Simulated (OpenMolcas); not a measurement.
# C3H12InP (SMILES C[In-](C)(C)[PH3+]), step by step

Aim: the energy (HF/ANO-RCC-MB), then the energy (CASSCF(2,2)/ANO-RCC-VDZ), then the energy along one coordinate (CASPT2(2,2)/ANO-RCC-VDZ), then an energy scan (SC-NEVPT2(2,2)/ANO-RCC-VDZ), then an energy scan (MC-PDFT[tPBE](2,2)/ANO-RCC-VDZ) of C3H12InP. 

The results are computed with OpenMolcas 26.06.

### 1 The system as given

The species is C3H12InP (17 atoms), meant as a singlet with charge 0. As SMILES, `C[In-](C)(C)[PH3+]`. Geometry: relaxed at PBE0-D4/def2-TZVP.

Bond lengths: C1–In2 2.175 Å, In2–C3 2.175 Å, In2–C4 2.175 Å, In2–P5 2.874 Å, C1–H6 1.093 Å, C1–H7 1.092 Å, C1–H8 1.092 Å, C3–H9 1.092 Å, C3–H10 1.092 Å, C3–H11 1.093 Å, C4–H12 1.092 Å, C4–H13 1.093 Å, C4–H14 1.092 Å, P5–H15 1.413 Å, P5–H16 1.413 Å, P5–H17 1.413 Å. Some angles: C1–In2–C3 119.2°, C1–In2–C4 119.2°, C1–In2–P5 95.0°, C3–In2–C4 119.3°, C3–In2–P5 95.0°, C4–In2–P5 95.0°, In2–C1–H6 109.6°, In2–C1–H7 111.4°, In2–C1–H8 111.4°, In2–C3–H9 111.4°.

### 2 The energy at HF/ANO-RCC-MB (DKH2) (run 1)

File coord.xyz:

```xyz
17

C     -0.722980     0.979220    -1.976810
In     0.395960    -0.142790    -0.486840
C      2.152280     0.759910     0.424970
C      0.109250    -2.293920    -0.340760
P     -1.371890     0.494700     1.687900
H     -0.230000     0.892870    -2.948530
H     -0.772760     2.039940    -1.722440
H     -1.739490     0.595320    -2.084480
H      2.006550     1.827900     0.599290
H      2.400410     0.279410     1.373570
H      3.011630     0.645590    -0.240710
H      0.426030    -2.673000     0.632990
H      0.707730    -2.797100    -1.104540
H     -0.935100    -2.568780    -0.502370
H     -1.587780     1.839440     2.064710
H     -2.733430     0.119990     1.636830
H     -1.116410     0.001310     2.987220
```

File step1.input:

```
&GATEWAY
  Coord = coord.xyz
  Basis = ANO-RCC-MB
  Group = NoSym

&SEWARD

&SCF
  PrOrbitals = 0

&LOCALISATION
  Occupied
  Freeze
  Pipek-Mezey

&LOCALISATION
  FileOrb = $Project.LocOrb
  Virtual
  Pipek-Mezey
```

On the command line:

```bash
$ export MOLCAS_MEM=1860
$ pymolcas step1.input > step1.log
```

Log, shortened:

```text
--- Start Module: gateway ---
[...]
--- Stop Module: gateway /rc=_RC_ALL_IS_WELL_ ---
[...]
      Basis functions           63
[...]
       Convergence after   8 Iterations
[...]
::    Total SCF energy                              -6338.9954752564
[...]
      Total spin, S                                     0.0000000000
[...]
      Total electronic charge=   94.000000
      Total            charge=   -0.000000
[...]
      Dipole Moment (debye):
      Origin of the operator (angstrom)=    0.1077   -0.0389   -0.1324
                   X= -2.0878E+00               Y=  7.5275E-01               Z=  2.5688E+00           Total=  3.3947E+00
      Quadrupole Moment (debye*angstrom):
[...]
--- Start Module: localisation ---
[...]
--- Stop Module: localisation /rc=_RC_ALL_IS_WELL_ ---
--- Start Module: localisation ---
[...]
--- Stop Module: localisation /rc=_RC_ALL_IS_WELL_ ---
[...]
```

It took 15 s on 1 thread of Arm Neoverse V1, shared host; peak memory 0.41 GiB.

### 3 A single-point energy at CASSCF(2,2)/ANO-RCC-VDZ (DKH2, RICD fitting) (run 2)

coord.xyz is that of step 2.

File step2.inp:

```
* C3H12InP CASSCF
>>> EXPORT MOLCAS_PRINT=2

&GATEWAY
  Coord=coord.xyz
  Basis=ANO-RCC-MB
  Group=NoSym

&SEWARD

&RASSCF
  FileOrb=$CurrDir/step1.LocOrb
  Alter=2
  1 37 47
  1 48 54
  Spin=1
  Nactel=2 0 0
  Inactive=46
  Ras2=2
  OrbListing=Nothing
>>> COPY $Project.RunFile RUNFIL1
>>> COPY $Project.RasOrb INPORB

&GATEWAY
  Coord=coord.xyz
  Basis=ANO-RCC-VDZ
  Group=NoSym
  RICD

&SEWARD
>>> COPY $Project.RunFile RUNFIL2

&EXPBAS

&RASSCF
  FileOrb=$Project.ExpOrb
  Spin=1
  Nactel=2 0 0
  Inactive=46
  Ras2=2
  OrbListing=Nothing
  OrbAppear=Compact
```

On the command line:

```bash
$ export MOLCAS_MEM=1860
$ pymolcas step2.inp > step2.log
```

Log, shortened:

```text
--- Start Module: gateway ---
[...]
      Basis functions           63
[...]
      Number of active orbitals                  2
[...]
      Spin quantum number                      0.0
[...]
      Active orbitals                            2
[...]
      Number of CSFs                             3
[...]
      Number of root(s) required                 1
[...]
      Convergence after  9 iterations
[...]
      printout of CI-coefficients larger than  0.05 for root  1
      energy=   -6339.010605
      conf/sym  11     Coeff  Weight
             1  20   0.99325 0.98655
             3  02  -0.11596 0.01345
      Natural orbitals and occupation numbers for root  1
      sym 1:   1.973106   0.026894
      ************************************************************************************************************************
      *                                                    Final results                                                     *
[...]
::    RASSCF root number  1 Total energy:  -6339.01060511
[...]
      Basis functions           95
[...]
      Convergence after 11 iterations
[...]
::    RASSCF root number  1 Total energy:  -6339.17449150
[...]
      Total electronic charge=   94.000000
      Total            charge=   -0.000000
[...]
```

Wall time 28 s (1 thread of Arm Neoverse V1, shared host); peak memory 0.41 GiB.

### 4 The energy along one coordinate at CASPT2(2,2)/ANO-RCC-VDZ (DKH2, RICD fitting, ipea shift 0.25 Eh, pt2 variant SS) (run 3)

File step3.inp:

```
* C3H12InP CASPT2
>>> COPY $CurrDir/step2.RasOrb $Project.RasOrb
>>> ForEach K in (1, 2, 3, 4, 5, 6, 7, 8, 9)

&GATEWAY
  Coord
  $CurrDir/point$K.xyz
  Basis
  ANO-RCC-VDZ
  Group
  NoSym
  RICD

&SEWARD

&RASSCF
  FileOrb
  $Project.RasOrb
  Spin
  1
  Nactel
  2 0 0
  Inactive
  46
  Ras2
  2
  OrbListing
  Nothing
  OrbAppear
  Compact

&CASPT2
  Imaginary
  0.2
  Frozen
  26
>>> EndDo
```

On the command line:

```bash
$ export MOLCAS_MEM=1860
$ pymolcas step3.inp > step3.log
```

Log:

```text
--- Start Module: gateway ---

                                              &GATEWAY

                       available to each process: 1.9 GB of memory, 1 thread

++    Symmetry information:
      ---------------------

                    Character Table for C1

                             E
                    a        1  x, y, xy, Rz, z, xz, Ry, yz, Rx, I
--

++    Basis set information:
      ----------------------

      Basis set label: C.ANO-RCC...3S2P.

      Electronic valence basis set:
      ------------------
      Associated Effective Charge   6.000000 au
      Associated Actual Charge      6.000000 au
      Nuclear Model: Point charge

      Shell  nPrim  nBasis  Cartesian Spherical Contaminant
         s      14       3        X
         p       9       2        X

      Basis set label: IN.ANO-RCC...6S5P2D.

      Electronic valence basis set:
      ------------------
      Associated Effective Charge  49.000000 au
      Associated Actual Charge     49.000000 au
      Nuclear Model: Point charge

      Shell  nPrim  nBasis  Cartesian Spherical Contaminant
         s      22       6        X
         p      19       5        X
         d      13       2                 X

      Basis set label: C.ANO-RCC...3S2P.

      Electronic valence basis set:
      ------------------
      Associated Effective Charge   6.000000 au
      Associated Actual Charge      6.000000 au
      Nuclear Model: Point charge

      Shell  nPrim  nBasis  Cartesian Spherical Contaminant
         s      14       3        X
         p       9       2        X

      Basis set label: P.ANO-RCC...4S3P.

      Electronic valence basis set:
      ------------------
      Associated Effective Charge  15.000000 au
      Associated Actual Charge     15.000000 au
      Nuclear Model: Point charge

      Shell  nPrim  nBasis  Cartesian Spherical Contaminant
         s      17       4        X
         p      12       3        X

      Basis set label: H.ANO-RCC...2S.

      Electronic valence basis set:
      ------------------
      Associated Effective Charge   1.000000 au
      Associated Actual Charge      1.000000 au
      Nuclear Model: Point charge

      Shell  nPrim  nBasis  Cartesian Spherical Contaminant
         s       8       2        X
--

++    Molecular structure info:
      -------------------------

                    ************************************************
                    **** Cartesian Coordinates / bohr, angstrom ****
                    ************************************************

     Center  Label                x              y              z                     x              y              z
        1      C1              -1.406977       2.104238      -3.664517             -0.744540       1.113515      -1.939179
        2      IN2              0.707513      -0.016053      -0.848882              0.374400      -0.008495      -0.449209
        3      C3               4.026477       1.689803       0.874189              2.130720       0.894205       0.462601
[... 13 lines of this table left out ...]
       17      H17             -2.150452       0.256256       5.716140             -1.137970       0.135605       3.024851

                    *************************************************
                    **** InterNuclear Distances / bohr, angstrom ****
                    *************************************************

     Atom centers         bohr        angstrom
    9 H9        3 C3      2.063376        1.091892
   12 H12       4 C4
    8 H8        1 C1      2.063408        1.091909
   10 H10       3 C3
    7 H7        1 C1      2.063447        1.091929
   14 H14       4 C4
   11 H11       3 C3      2.065499        1.093015
    6 H6        1 C1      2.065537        1.093035
   13 H13       4 C4
   15 H15       5 P5      2.403731        1.272000
   16 H16       5 P5      2.670342        1.413084
   17 H17       5 P5      2.670429        1.413130
   11 H11      10 H10     3.334485        1.764533
    7 H7        6 H6      3.334512        1.764548
   11 H11       9 H9
   14 H14      13 H13
    8 H8        6 H6      3.334539        1.764562
   13 H13      12 H12     3.334586        1.764587
   10 H10       9 H9      3.355239        1.775516
    8 H8        7 H7      3.355297        1.775547
   14 H14      12 H12
   17 H17      15 H15     3.792306        2.006802
   16 H16      15 H15     3.792370        2.006836
   17 H17      16 H16     3.987453        2.110069
    3 C3        2 IN2     4.110275        2.175064
    4 C4        2 IN2
    2 IN2       1 C1      4.110293        2.175073
   11 H11       2 IN2     5.183451        2.742964
   13 H13       2 IN2     5.183542        2.743012
[... 5 lines of this table left out ...]
    8 H8        2 IN2     5.229248        2.767199
   14 H14       2 IN2
    5 P5        2 IN2     5.431502        2.874227
--

            Nuclear Potential Energy            599.42003021 au

--- Stop Module: gateway /rc=_RC_ALL_IS_WELL_ ---
--- Module gateway spent 4 seconds ---

--- Start Module: seward ---

                                              &SEWARD

                       available to each process: 1.9 GB of memory, 1 thread

[... 133 lines left out ...]
      Convergence after 11 iterations
[... 12 lines left out ...]
      conf/sym  11     Coeff  Weight
[... 14 lines left out ...]
      RASSCF energy for state  1                  -6339.15980277
[... 47 lines left out ...]
      Dipole Moment (debye):
[... 135 lines left out ...]
      Imaginary shift                            0.20
[... 50 lines left out ...]
      Total energy:           -6339.5387235296
[... 298 lines left out ...]
                                         RASSCF iterations: Energy and convergence statistics
[... 22 lines left out ...]
      energy=   -6339.174488
[... 11 lines left out ...]
++    Final optimization conditions:
[... 17 lines left out ...]
      Von Neumann Entropy (Root   1) =  0.10242
[... 127 lines left out ...]
 ###    WARNING: User changed nr of frozen orbitals.                         ###
[... 88 lines left out ...]
      Reference energy:       -6339.1744878107
[... 231 lines left out ...]
      Nuclear repulsion energy =  597.73839142
[... 90 lines left out ...]
      printout of CI-coefficients larger than  0.05 for root  1
[... 9 lines left out ...]
      *                                                    Final results                                                     *
[... 19 lines left out ...]
::    RASSCF root number  1 Total energy:  -6339.17205037
[... 117 lines left out ...]
      Spin density orbitals for root   1 are written to the SPDORB.1 file
[... 98 lines left out ...]
  FINAL CASPT2 RESULT:
[... 27 lines left out ...]
::    CASPT2 Root  1     Total energy:  -6339.55186707
[... 293 lines left out ...]
      Note: transformation to natural orbitals
[... 8 lines left out ...]
      Natural orbitals and occupation numbers for root  1
[... 20 lines left out ...]
      Final state energy(ies):
[... 119 lines left out ...]
      Natural orbitals for root   1 are written to the RASORB.1 file
[... 72 lines left out ...]
 Compute H0 matrices for state    1
[... 33 lines left out ...]
      Reference weight:           0.86014
[... 303 lines left out ...]
      Convergence after 11 iterations
[... 12 lines left out ...]
      conf/sym  11     Coeff  Weight
[... 14 lines left out ...]
      RASSCF energy for state  1                  -6339.12476963
[... 47 lines left out ...]
      Dipole Moment (debye):
[... 137 lines left out ...]
      Imaginary shift                            0.20
[... 49 lines left out ...]
      Total energy:           -6339.5049847999
[... 297 lines left out ...]
                                         RASSCF iterations: Energy and convergence statistics
[... 22 lines left out ...]
      energy=   -6339.094240
[... 11 lines left out ...]
++    Final optimization conditions:
[... 17 lines left out ...]
      Von Neumann Entropy (Root   1) =  0.56690
[... 129 lines left out ...]
 ###    WARNING: User changed nr of frozen orbitals.                         ###
[... 86 lines left out ...]
      Reference energy:       -6339.0942396974
[... 231 lines left out ...]
      Nuclear repulsion energy =  593.38898295
[... 90 lines left out ...]
      printout of CI-coefficients larger than  0.05 for root  1
[... 9 lines left out ...]
      *                                                    Final results                                                     *
[... 19 lines left out ...]
::    RASSCF root number  1 Total energy:  -6339.07324648
[... 118 lines left out ...]
      Spin density orbitals for root   1 are written to the SPDORB.1 file
[... 96 lines left out ...]
  FINAL CASPT2 RESULT:
[... 30 lines left out ...]
::    CASPT2 Root  1     Total energy:  -6339.45227939
[... 292 lines left out ...]
      Note: transformation to natural orbitals
[... 8 lines left out ...]
      Natural orbitals and occupation numbers for root  1
[... 20 lines left out ...]
      Final state energy(ies):
[... 120 lines left out ...]
      Natural orbitals for root   1 are written to the RASORB.1 file
[... 72 lines left out ...]
 Compute H0 matrices for state    1
[... 31 lines left out ...]
      Reference weight:           0.86033
[... 307 lines left out ...]
      Convergence after 10 iterations
[... 12 lines left out ...]
      conf/sym  11     Coeff  Weight
[... 14 lines left out ...]
      RASSCF energy for state  1                  -6339.06059584
[... 47 lines left out ...]
      Dipole Moment (debye):
[... 66 lines left out ...]
      NBO located      1.000 non-bonded electrons on atom IN2
      NBO located      1.000 non-bonded electrons on atom IN2
      NBO located      0.997 non-bonded electrons on atom C3
      NBO located      0.994 non-bonded electrons on atom C4
      NBO located      1.016 non-bonded electrons on atom C4
      NBO located      1.014 non-bonded electrons on atom P5
      NBO located      1.000 non-bonded electrons on atom P5
      NBO located      1.000 non-bonded electrons on atom P5
      NBO located      0.999 non-bonded electrons on atom P5
      NBO located      0.999 non-bonded electrons on atom P5
      The remaining   17.315 electrons are to be considered as diffuse
--

--

      Average orbitals are written to the RASORB file
      Natural orbitals for root   1 are written to the RASORB.1 file
      Spin density orbitals for root   1 are written to the SPDORB.1 file

--- Stop Module: rasscf /rc=_RC_ALL_IS_WELL_ ---
--- Module rasscf spent 4 seconds ---

--- Start Module: caspt2 ---

                                              &CASPT2

                       available to each process: 1.9 GB of memory, 1 thread

 ###############################################################################
 ###    WARNING: User changed nr of frozen orbitals.                         ###
 ###############################################################################

++    Wave function specifications:
      -----------------------------

      Number of closed shell electrons          40
      Number of electrons in active shells       2
      Max number of holes in RAS1 space          0
      Max number of electrons in RAS3 space      0
      Number of inactive orbitals               20
      Number of active orbitals                  2
      Number of secondary orbitals              47
      Spin quantum number                      0.0
      State symmetry                             1
      Number of CSFs                             3
      Number of CASSCF root(s) available         1
      CASPT2 state passed to geometry opt.       1
      A file JOBMIX will be created
      This is a CASSCF or RASSCF reference function
--

++    Orbital specifications:
      -----------------------

      Symmetry species                           1
                                                 a
      Frozen orbitals                           26
      Inactive orbitals                         20
      Active orbitals                            2
      Secondary orbitals                        47
      Deleted orbitals                           0
      Number of basis functions                 95
--

++    CASPT2 specifications:
      ----------------------

      Type of calculation                        SS-CASPT2
      Fock operator                              state-specific
      IPEA shift                                 0.25
      Real shift                                 0.00
      Imaginary shift                            0.20
      The input orbitals will be transformed to quasi-canonical
--

--------------------------------------------------------------------------------
 Estimated memory requirements:
  POLY3 :                   250070
  RHS:                      742804
  SIGMA :                   723760
  PRPCTL:                        0
 Available workspace:    232486788

++ CASPT2 computation for group   1

********************************************************************************
 Multi-State initialization phase begins for group   1
--------------------------------------------------------------------------------
********************************************************************************
 Compute H0 matrices for state    1
--------------------------------------------------------------------------------
--------------------------------------------------------------------------------
 H0 matrices have been computed.

********************************************************************************
  CASPT2 EQUATION SOLUTION
--------------------------------------------------------------------------------

  Total nr of CASPT2 parameters:
   Before reduction:      581571
   After  reduction:      573462

 Variance of |WF0>:       0.9459030378

 The contributions to the second order correlation energy in atomic units.
-----------------------------------------------------------------------------------------------------------------------------
  IT.      VJTU        VJTI        ATVX        AIVX        VJAI        BVAT        BJAT        BJAI        TOTAL       RNORM
-----------------------------------------------------------------------------------------------------------------------------
   1    -0.000000   -0.000012   -0.000000   -0.002308   -0.002742   -0.000006   -0.007060   -0.362202   -0.374331    0.000441
   2    -0.000000   -0.000013   -0.000000   -0.002321   -0.002744   -0.000006   -0.007066   -0.362205   -0.374354    0.000043
   3    -0.000000   -0.000013   -0.000000   -0.002321   -0.002743   -0.000006   -0.007066   -0.362205   -0.374354    0.000007
-----------------------------------------------------------------------------------------------------------------------------

  FINAL CASPT2 RESULT:

      Reference energy:       -6339.0605958427
      E2 (Non-variational):      -0.3743534319
      Shift correction:          -0.0031437983
      E2 (Variational):          -0.3774972301
      Total energy:           -6339.4380930729
      Residual norm:              0.0000007186
      Reference weight:           0.86062

      Contributions to the CASPT2 correlation energy
      Active & Virtual Only:         -0.0000056140
      One Inactive Excited:          -0.0093867414
      Two Inactive Excited:          -0.3649610765

++ Denominators, etc.
--------------------------------------------------------------------------------------------------------------
 Report on small energy denominators, large coefficients, and large energy contributions.
CASE  SYMM ACTIVE-MIX  NON-ACTIVE INDICES          DENOMINATOR     RHS VALUE       COEFFICIENT     CONTRIBUTION
VJTU     1  Mu1.0001  In1.045                       0.22995780      0.00000008     -0.00084297     -0.00000000
VJTU     1  Mu1.0002  In1.045                       0.25824899      0.00000060     -0.00027211     -0.00000000
VJTU     1  Mu1.0001  In1.046                       0.22750393     -0.00000000     -0.00000705      0.00000000
VJTU     1  Mu1.0002  In1.046                       0.25579512      0.00000000     -0.00000195     -0.00000000
BJAIP    1  Se1.053 In1.036 Se1.053 In1.036         1.41739592      0.03788561     -0.02620723     -0.00099288
BJAIP    1  Se1.058 In1.045 Se1.058 In1.045         1.22429314      0.03585871     -0.02855756     -0.00102404
BJAIP    1  Se1.058 In1.046 Se1.058 In1.046         1.21938541      0.03312142     -0.02645601     -0.00087626
--

   (Skipping property calculation,
    use PROP keyword to activate)
--

  Total CASPT2 energies:
::    CASPT2 Root  1     Total energy:  -6339.43809307

  A NEW JOBIPH FILE NAMED 'JOBMIX' IS PREPARED.
********************************************************************************
--- Stop Module: caspt2 /rc=_RC_ALL_IS_WELL_ ---
--- Module caspt2 spent 1 second ---

>>> END FOREACH

.##################.
.# Happy landing! #.
.##################.

    Timing: Wall=123.49 User=112.83 System=10.49
```

Run time: 2.1 min. Hardware: 1 thread of Arm Neoverse V1, shared host; peak memory 0.33 GiB.

The scan, from its lowest point:

```csv
H15–P5 (Å),energy (kJ/mol)
1.272,39.9
1.413,0.0
1.554,5.4
1.766,50.9
2.049,128.5
2.402,209.5
2.826,266.9
3.391,295.7
4.239,304.1
```

(Continued in part 2 of 3.)
